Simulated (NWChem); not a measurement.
```
              SMILES     formula  geometry optimised at
-  -----------------  ----------  ---------------------
A  F/C=C(/Cl)[SiH2]F  C2H3ClF2Si          PBE0/def2-SVP
B       C1CO[SiH2]O1    C2H6O2Si          PBE0/def2-SVP
C           CC=C(F)F      C3H4F2    PBE-D3(BJ)/def2-SVP
D        C=C(F)B(O)O    C2H4BFO2          PBE0/def2-SVP
```

Problem. Rank by dipole moment, lowest first, as NWChem gives it at HCTH/407/6-31G*. Flexible species stand in one conformer each, which need not be the lowest.

Solution. D (0.63 D), B (0.92 D), C (1.21 D), A (1.75 D)
